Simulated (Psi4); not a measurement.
# CHBr (SMILES [CH]Br) at 4 levels

We compute a comparison of 4 runs (UHF/def2-SVP, USOGGA11/cc-pVDZ-DK, UB2PLYP/pcseg-2, UM06-2X/cc-pVTZ) of CHBr. 

The results are computed with Psi4 1.11.

## 1. Starting point

The species is CHBr (3 atoms), meant as a triplet with charge 0. As SMILES, `[CH]Br`. The coordinates come from a GFN2-xTB relaxation.

Bond lengths: C1–Br2 1.787 Å, C1–H3 1.068 Å. Angles: Br2–C1–H3 126.6°.

## 2. The energy at UHF/def2-SVP (run 1)

job.dat

```
memory 1.6 GB

molecule m {
  0 3
  C     -0.278470    -0.341340    -0.186950
  Br     1.257870    -0.061580     0.682540
  H     -0.979400     0.402920    -0.495590
  symmetry c1
}

set basis def2-SVP
set reference uhf
set puream true
set e_convergence 1e-09
set d_convergence 1e-08
set scf_type pk
set maxiter 200

energy_value, wavefunction = energy('scf', return_wfn=True)
oeprop(wavefunction, 'MAYER_INDICES', 'LOWDIN_CHARGES', 'MULLIKEN_CHARGES', title='SCF')
print_variables()
```

On the command line:

```bash
$ psi4 job.dat job.out -n 1
```

job.out:

```text
[...]
  Running in c1 symmetry.
[...]
  Nuclear repulsion =   72.351772955739790
[...]
  Multiplicity = 3
[...]
  Nalpha       = 22
  Nbeta        = 20
[...]
    Number of basis functions: 51
[...]
   @UHF iter   1: -2610.23782118311192   -1.93199e+00   1.97775e-02 DIIS/ADIIS
[...]
   @UHF iter  15: -2610.41378808832769   -1.36424e-12   2.75700e-09 DIIS
[...]
   @S^2 Observed:                2.022150283E+00
[...]
  @UHF Final Energy: -2610.41378808832769
   => Energetics <=
    Nuclear Repulsion Energy =             72.3517729557397899
    One-Electron Energy =               -3777.2281344931357125
    Two-Electron Energy =                1094.4625734490682589
    Total Energy =                      -2610.4137880883276921
  UHF NO Occupations:
  HONO-2 :   20  A 1.9945217
  HONO-1 :   21  A 1.0000000
[...]
 Multipole Moments:
 ------------------------------------------------------------------------------------
     Multipole            Electronic (a.u.)      Nuclear  (a.u.)        Total (a.u.)
 ------------------------------------------------------------------------------------
 L = 1.  Multiply by 2.5417464519 to convert [e a0] to [Debye]
 Dipole X            :          4.0176536           -4.3033250           -0.2856714
 Dipole Y            :          0.0119796            0.2008751            0.2128547
 Dipole Z            :         -0.0000000           -0.0000000           -0.0000000
 Magnitude           :                                                    0.3562516
[...]
  Mulliken Charges: (a.u.)
   Center  Symbol    Alpha    Beta     Spin     Total
       1     C     4.03433  1.99622  2.03811 -0.03054
       2    BR    17.55298 17.52094  0.03204 -0.07392
       3     H     0.41269  0.48284 -0.07015  0.10447
   Total alpha = 22.00000, Total beta = 20.00000, Total charge = -0.00000
  Lowdin Charges: (a.u.)
   Center  Symbol    Alpha    Beta     Spin     Total
       1     C     3.99298  2.14058  1.85240 -0.13355
       2    BR    17.50385 17.36605  0.13780  0.13010
       3     H     0.50317  0.49337  0.00980  0.00346
[...]
```

Run time: 2.1 s. Hardware: 1 thread of Intel Xeon Platinum 8375C at 2.90GHz (Ice Lake), shared host; peak memory 0.21 GiB.

## 3. The charge distribution at USOGGA11/cc-pVDZ-DK (DKH2, Cholesky decomposition) (run 2)

input.json

```json
{
  "schema_name": "qcschema_input",
  "schema_version": 1,
  "molecule": {
    "schema_name": "qcschema_molecule",
    "schema_version": 2,
    "symbols": ["C", "Br", "H"],
    "geometry": [-0.52623203, -0.64503912, -0.3532843, 2.3770298, -0.11636933, 1.28981367, -1.85079777, 0.76140845, -0.93652937],
    "molecular_charge": 0,
    "molecular_multiplicity": 3,
    "fix_symmetry": "c1"
  },
  "driver": "energy",
  "model": {
    "method": "sogga11",
    "basis": "cc-pVDZ-DK"
  },
  "keywords": {
    "reference": "uks",
    "scf_type": "cd",
    "relativistic": "dkh",
    "dkh_order": 2,
    "scf_properties": ["ESP_AT_NUCLEI", "LOWDIN_CHARGES"]
  }
}
```

On the command line:

```bash
$ psi4 --qcschema input.json -n 1 --memory 1600MB
```

stdout:

```text
[...]
  Running in c1 symmetry.
[...]
  Nuclear repulsion =   72.351772997075670
[...]
  Multiplicity = 3
[...]
  Nalpha       = 22
  Nbeta        = 20
[...]
    Number of basis functions: 46
[...]
   @UKS iter   1: -2644.50819668000258   -1.25597e+00   1.56284e-02 DIIS/ADIIS
[...]
   @UKS iter  11: -2644.73873227830836   -1.62390e-09   2.53718e-07 DIIS
[...]
   @S^2 Observed:                2.008672757E+00
[...]
    Orbital Energies [Eh]
    ---------------------
    Alpha Occupied:
       1A   -488.880340     2A    -63.606324     3A    -56.178369
       4A    -56.175140     5A    -56.174955     6A     -9.983061
       7A     -8.741184     8A     -6.380865     9A     -6.369124
      10A     -6.368407    11A     -2.431071    12A     -2.427445
      13A     -2.426886    14A     -2.417994    15A     -2.417987
      16A     -0.792192    17A     -0.576625    18A     -0.412105
      19A     -0.320753    20A     -0.319124    21A     -0.217000
      22A     -0.174957
    Alpha Virtual:
      23A     -0.011096    24A      0.113042    25A      0.351130
[...]
  @UKS Final Energy: -2644.73873227830836
   => Energetics <=
    Nuclear Repulsion Energy =             72.3517729970756704
    One-Electron Energy =               -3817.6791694026796904
    Two-Electron Energy =                1199.4247928892141317
    DFT Exchange-Correlation Energy =     -98.8361287619185163
    Empirical Dispersion Energy =           0.0000000000000000
    VV10 Nonlocal Energy =                  0.0000000000000000
    Total Energy =                      -2644.7387322783083619
[...]
 Multipole Moments:
 ------------------------------------------------------------------------------------
     Multipole            Electronic (a.u.)      Nuclear  (a.u.)        Total (a.u.)
 ------------------------------------------------------------------------------------
 L = 1.  Multiply by 2.5417464519 to convert [e a0] to [Debye]
 Dipole X            :          4.3236034           -4.3033250            0.0202784
 Dipole Y            :          0.1110947            0.2008751            0.3119697
 Dipole Z            :         -0.0000000           -0.0000000           -0.0000000
 Magnitude           :                                                    0.3126281
[...]
```

The result, in JSON:

```text
{
 "driver": "energy",
 "model": {
  "method": "sogga11",
  "basis": "cc-pVDZ-DK"
 },
 "success": true,
 "return_result": -2644.7387322783084,
 "properties": {
  "calcinfo_nbasis": 46,
  "calcinfo_nmo": 46,
  "calcinfo_nalpha": 22,
  "calcinfo_nbeta": 20,
  "calcinfo_natom": 3,
  "nuclear_repulsion_energy": 72.35177299707567,
  "return_energy": -2644.7387322783084,
  "scf_one_electron_energy": -3817.6791694026797,
  "scf_two_electron_energy": 1199.4247928892141,
  "scf_xc_energy": -98.83612876191852,
  "scf_dipole_moment": [0.020278438822362688, 0.31196973081831436, -1.6511282797893508e-14],
  "scf_total_energy": -2644.7387322783084,
  "scf_iterations": 11
 }
}
```

Wall time 14 s (1 thread of Intel Xeon Platinum 8375C at 2.90GHz (Ice Lake), shared host); peak memory 0.54 GiB.

Atomic charges (e):

```csv
atom,Löwdin
C1,-0.243
Br2,+0.247
H3,-0.004
```

## 4. A single-point energy at UB2PLYP/pcseg-2 (density fitting for correlation) (run 3)

chbr.json

```json
{
 "schema_name": "qcschema_input",
 "schema_version": 1,
 "molecule": {
  "schema_name": "qcschema_molecule",
  "schema_version": 2,
  "symbols": ["C", "Br", "H"],
  "geometry": [-0.52623203, -0.64503912, -0.3532843, 2.3770298, -0.11636933, 1.28981367, -1.85079777, 0.76140845, -0.93652937],
  "molecular_charge": 0,
  "molecular_multiplicity": 3,
  "fix_symmetry": "c1",
  "fix_com": true,
  "fix_orientation": true
 },
 "driver": "energy",
 "model": {
  "method": "b2plyp",
  "basis": "pcseg-2"
 },
 "keywords": {
  "reference": "uks",
  "puream": true,
  "e_convergence": 1e-09,
  "d_convergence": 1e-08,
  "scf_type": "pk",
  "dft_radial_points": 99,
  "dft_spherical_points": 590,
  "num_frozen_docc": 10,
  "maxiter": 200
 }
}
```

On the command line:

```bash
$ psi4 --qcschema chbr.json -n 1 --memory 1600MB
```

stdout:

```text
[...]
  Running in c1 symmetry.
[...]
  Nuclear repulsion =   72.351772997075656
[...]
  Multiplicity = 3
[...]
  Nalpha       = 22
  Nbeta        = 20
[...]
    Number of basis functions: 87
[...]
   @UKS iter   1: -2612.02345414257934   -1.63354e+00   1.17467e-02 DIIS/ADIIS
[...]
   @UKS iter  13: -2612.22081831852620   -4.54747e-13   3.14853e-09 DIIS
[...]
   @S^2 Observed:                2.013410805E+00
[...]
    Orbital Energies [Eh]
    ---------------------
    Alpha Occupied:
       1A   -485.775701     2A    -63.560192     3A    -57.181693
       4A    -57.179756     5A    -57.179636     6A    -10.696278
       7A     -9.185235     8A     -6.924068     9A     -6.916437
      10A     -6.916428    11A     -2.885531    12A     -2.882429
      13A     -2.882393    14A     -2.874714    15A     -2.874712
      16A     -0.962260    17A     -0.743750    18A     -0.522104
      19A     -0.434754    20A     -0.431722    21A     -0.323074
      22A     -0.281956
    Alpha Virtual:
      23A      0.050081    24A      0.091607    25A      0.175284
[...]
  @UKS Final Energy: -2612.22081831852620
   => Energetics <=
    Nuclear Repulsion Energy =             72.3517729970756562
    One-Electron Energy =               -3778.2909815128323316
    Two-Electron Energy =                1139.8810673081836740
    DFT Exchange-Correlation Energy =     -46.1626771109530765
    Empirical Dispersion Energy =           0.0000000000000000
    VV10 Nonlocal Energy =                  0.0000000000000000
    Total Energy =                      -2612.2208183185257440
[...]
 Multipole Moments:
 ------------------------------------------------------------------------------------
     Multipole            Electronic (a.u.)      Nuclear  (a.u.)        Total (a.u.)
 ------------------------------------------------------------------------------------
 L = 1.  Multiply by 2.5417464519 to convert [e a0] to [Debye]
 Dipole X            :        -78.3411841           78.1878530           -0.1533310
 Dipole Y            :          7.4344098           -7.1817528            0.2526570
 Dipole Z            :        -42.1456860           42.0872433           -0.0584427
 Magnitude           :                                                    0.3012665
[...]
```

The result, in JSON:

```text
{
 "driver": "energy",
 "model": {
  "method": "b2plyp",
  "basis": "pcseg-2"
 },
 "success": true,
 "return_result": -2612.3301636287733,
 "properties": {
  "calcinfo_nbasis": 87,
  "calcinfo_nmo": 87,
  "calcinfo_nalpha": 22,
  "calcinfo_nbeta": 20,
  "calcinfo_natom": 3,
  "nuclear_repulsion_energy": 72.35177299707566,
  "return_energy": -2612.3301636287733,
  "scf_one_electron_energy": -3778.2909815128323,
  "scf_two_electron_energy": 1139.8810673081837,
  "scf_xc_energy": -46.16267711095308,
  "scf_dipole_moment": [-0.1533310243381436, 0.25265697440487944, -0.05844267830266858],
  "scf_total_energy": -2612.220818318526,
  "scf_iterations": 13
 }
}
```

Wall time 12 s (1 thread of Intel Xeon Platinum 8375C at 2.90GHz (Ice Lake), shared host); peak memory 0.73 GiB.

## 5. A single-point energy at UM06-2X/cc-pVTZ (run 4)

run.py

```python
import psi4

psi4.set_memory('1600 MB')
psi4.set_num_threads(1)
psi4.core.set_output_file('run.log', False)

m = psi4.geometry("""
0 3
C     -0.278470    -0.341340    -0.186950
Br     1.257870    -0.061580     0.682540
H     -0.979400     0.402920    -0.495590
units angstrom
symmetry c1
no_reorient
no_com
""")

psi4.set_options({
    'reference': 'uks',
    'puream': True,
    'e_convergence': 1e-09,
    'd_convergence': 1e-08,
    'scf_type': 'pk',
    'dft_radial_points': 99,
    'dft_spherical_points': 590,
    'maxiter': 200,
})

e, wfn = psi4.energy("m06-2x/cc-pVTZ", return_wfn=True)
psi4.oeprop(wfn, "QUADRUPOLE", "LOWDIN_CHARGES", "MAYER_INDICES")
print(f'total energy {e:.8f} hartree = {e * 27.211386:.5f} eV')
```

On the command line:

```bash
$ python run.py
```

run.log:

```text
[...]
  Running in c1 symmetry.
[...]
  Nuclear repulsion =   72.351772955739790
[...]
  Multiplicity = 3
[...]
  Nalpha       = 22
  Nbeta        = 20
[...]
    Number of basis functions: 87
[...]
   @UKS iter   1: -2612.59742386395965   -1.60567e+00   1.15291e-02 DIIS/ADIIS
[...]
   @UKS iter  12: -2612.79575277538606   -1.68257e-11   6.11890e-09 DIIS
[...]
   @S^2 Observed:                2.009803439E+00
[...]
    Orbital Energies [Eh]
    ---------------------
    Alpha Occupied:
       1A   -485.402242     2A    -63.390360     3A    -57.210678
       4A    -57.209087     5A    -57.208942     6A    -10.616709
       7A     -9.056089     8A     -6.877999     9A     -6.871110
      10A     -6.871014    11A     -2.912203    12A     -2.909288
      13A     -2.909216    14A     -2.902408    15A     -2.902407
      16A     -0.944315    17A     -0.726582    18A     -0.522230
      19A     -0.434210    20A     -0.433158    21A     -0.320650
      22A     -0.276814
    Alpha Virtual:
      23A      0.051532    24A      0.119370    25A      0.267231
[...]
  @UKS Final Energy: -2612.79575277538606
   => Energetics <=
    Nuclear Repulsion Energy =             72.3517729557397899
    One-Electron Energy =               -3777.3404415156564937
    Two-Electron Energy =                1137.9453679245575586
    DFT Exchange-Correlation Energy =     -45.7524521400270814
    Empirical Dispersion Energy =           0.0000000000000000
    VV10 Nonlocal Energy =                  0.0000000000000000
    Total Energy =                      -2612.7957527753860631
[...]
 Multipole Moments:
 ------------------------------------------------------------------------------------
     Multipole            Electronic (a.u.)      Nuclear  (a.u.)        Total (a.u.)
 ------------------------------------------------------------------------------------
 L = 1.  Multiply by 2.5417464519 to convert [e a0] to [Debye]
 Dipole X            :        -78.3192690           78.1878531           -0.1314159
 Dipole Y            :          7.4289983           -7.1817530            0.2472453
 Dipole Z            :        -42.1342326           42.0872433           -0.0469893
 Magnitude           :                                                    0.2839161
 L = 2.  Multiply by 1.3450342976 to convert [e a0^2] to [Debye ang]
 Quadrupole XX       :       -220.1679471          202.8464470          -17.3215001
 Quadrupole XY       :          8.7347323           -9.0540398           -0.3193075
[...]
```

Standard output:

```text
total energy -2612.79575278 hartree = -71097.79377 eV
```

Wall time 44 s (1 thread of Intel Xeon Platinum 8375C at 2.90GHz (Ice Lake), shared host); peak memory 1.6 GiB.

## 6. The series

```csv
run,level,task,integrals,integral approximation,energy (Eh),dipole moment (D),HOMO energy (eV),LUMO energy (eV),wall time
1,UHF/def2-SVP,energy,pk,none,-2610.413788,0.91,-9.91,2.55,2.1 s
2,"USOGGA11/cc-pVDZ-DK (DKH2, Cholesky decomposition)",properties,cd,Cholesky,-2644.738732,0.79,-4.76,-3.59,14 s
3,UB2PLYP/pcseg-2 (density fitting for correlation),energy,pk,none,-2612.330164,–,-7.67,-1.09,12 s
4,UM06-2X/cc-pVTZ,energy,pk,none,-2612.795753,0.72,-7.53,-1.48,44 s
```

## 7. Outcome

| quantity | value |
| --- | --- |
| run 4: total energy | -2612.79575 Eh |
| run 4: dipole moment | 0.72 D |
| run 4: HOMO energy (highest over α and β) | -7.53 eV |
| run 4: LUMO energy (lowest over α and β) | -1.48 eV |
| run 4: ⟨S²⟩ | 2.010 |

**Reading.** Among the runs that give it from their own density at one geometry, the dipole moment runs from 0.72 D (UM06-2X/cc-pVTZ) to 0.91 D (UHF/def2-SVP). The two ends differ in method and basis. Totals of different functionals can't be ranked against each other. Some runs of one species differ in core potentials or relativity; totals across that change don't compare. All runs together took 72 s, the longest 44 s.
